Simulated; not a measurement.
**CH6Ge (built from SMILES C.[GeH2]): search for a transition state**

Wanted: the transition state of a insertion of a carbenoid (form Ge1–H2, Ge1–C3 and break H2–C3). The guess is relaxed with those distances held, a saddle search follows, and vibrations and two downhill relaxations check it.

The runs use an electronic-structure code, Gaussian basis; PBE0-D4, def2-SVP first, then def2-TZVP.

128 further runs of the same task are left out: 128 set aside as unsound or not needed.

## 1. Where the work starts

The guess: 8 atoms, charge 0, spin multiplicity 1.

Atoms are counted from 1 here; the program's logs count them from 0.

Bond lengths: Ge1–H2 1.666 Å, Ge1–H4 1.642 Å, Ge1–H5 1.631 Å, C3–H6 1.079 Å, C3–H7 1.079 Å, C3–H8 1.085 Å. Angles: H2–Ge1–H4 67.5°, H2–Ge1–H5 71.5°, H4–Ge1–H5 87.7°, H6–C3–H7 112.0°, H6–C3–H8 109.7°, H7–C3–H8 110.4°.

Coordinates:

```
Ge   -1.3053    0.6793    0.3972
H    -0.2386   -0.5190   -0.0510
C     1.0068    0.0813   -0.1124
H    -1.5969   -0.7410    1.1668
H    -1.8582   -0.0220   -0.9679
H     1.2918    0.5999    0.7896
H     1.0697    0.7182   -0.9813
H     1.6307   -0.7967   -0.2410
```

Distances that are to change: Ge1–H2 1.67 Å, Ge1–C3 2.44 Å, H2–C3 1.38 Å.

## 2. Relaxing the guess with the reacting distances held

The input, hold/in.yaml:

```yaml
crystal:
  periodic: [false, false, false]
  atoms:
    - {symbol: Ge, position_ang: [-1.305300, 0.679300, 0.397200]}
    - {symbol: H, position_ang: [-0.238600, -0.519000, -0.051000]}
    - {symbol: C, position_ang: [1.006800, 0.081300, -0.112400]}
    - {symbol: H, position_ang: [-1.596900, -0.741000, 1.166800]}
    - {symbol: H, position_ang: [-1.858200, -0.022000, -0.967900]}
    - {symbol: H, position_ang: [1.291800, 0.599900, 0.789600]}
    - {symbol: H, position_ang: [1.069700, 0.718200, -0.981300]}
    - {symbol: H, position_ang: [1.630700, -0.796700, -0.241000]}
basis:
  gaussian: {orbitals: def2-SVP}
hamiltonian: {xc: pbe0, dispersion: d4}
relax: {f_tol: 0.08, max_steps: 120, escape_saddle: false, constraints: [{distance: [0, 1]}, {distance: [0, 2]}, {distance: [1, 2]}]}
```

The run is started by

```console
> dft run in.yaml --threads 2 --pin off --events-out ev --progress --plain --max-ram 4352MiB
```

After this run come: Force constants to start from; Saddle search in the small basis; Saddle search in triple zeta; Checking the order of the point; Relaxing after a step of 0.30 Å one way along the mode; Relaxing after a step of 0.30 Å the other way along the mode.

What does the calculation give? Wanted: imaginary mode; barrier from the start side; barrier from the end side; energy of the step; pairs that change; zero-point energy at the saddle.

As calculated:

```
                       quantity                                                     value
                 imaginary mode                                                1302i cm⁻¹
    barrier from the start side                                              104.6 kJ/mol
      barrier from the end side                                               71.2 kJ/mol
             energy of the step                                              +33.4 kJ/mol
              pairs that change  Ge1–C3 formed, H2–H4 formed, Ge1–H4 broken, H2–C3 broken
zero-point energy at the saddle                                                  1.538 eV
```

One imaginary mode, 1302i cm⁻¹, makes this a first-order saddle. The two relaxations don't end on the planned structures: the search found another step. At PBE0-D4/def2-TZVP the electronic barrier is 104.6 kJ/mol, about 42 kT at 298 K, and the step runs 33.4 kJ/mol uphill. The barrier is thin enough for tunnelling; the leading (Wigner) term alone is a factor of 2.6 at 298 K. These are plain relaxations, not an intrinsic reaction coordinate. The ends are the nearest minima, not always the lowest complexes.

Run times: 136 of the runs behind this (inputs of 2 to 8 atoms) needed 0.1 to 61 s of wall time each (median 1.8 s), on 2 threads of Arm Neoverse V1. Of these: PBE0-D4/def2-TZVP relaxation (4 runs, 2 to 6 atoms), 0.2 to 15 s each; PBE0-D4/def2-SVP (2 runs, 8 atoms), 5.5 to 45 s each; PBE0-D4/def2-TZVP (2 runs, 8 atoms), 25 to 27 s each; PBE0-D4/def2-TZVP vibrational analysis (7 runs, 2 to 8 atoms), 0.25 to 61 s each. Each time covers all that its run computed. The hosts were shared, so the times are rough. The program was a development build.
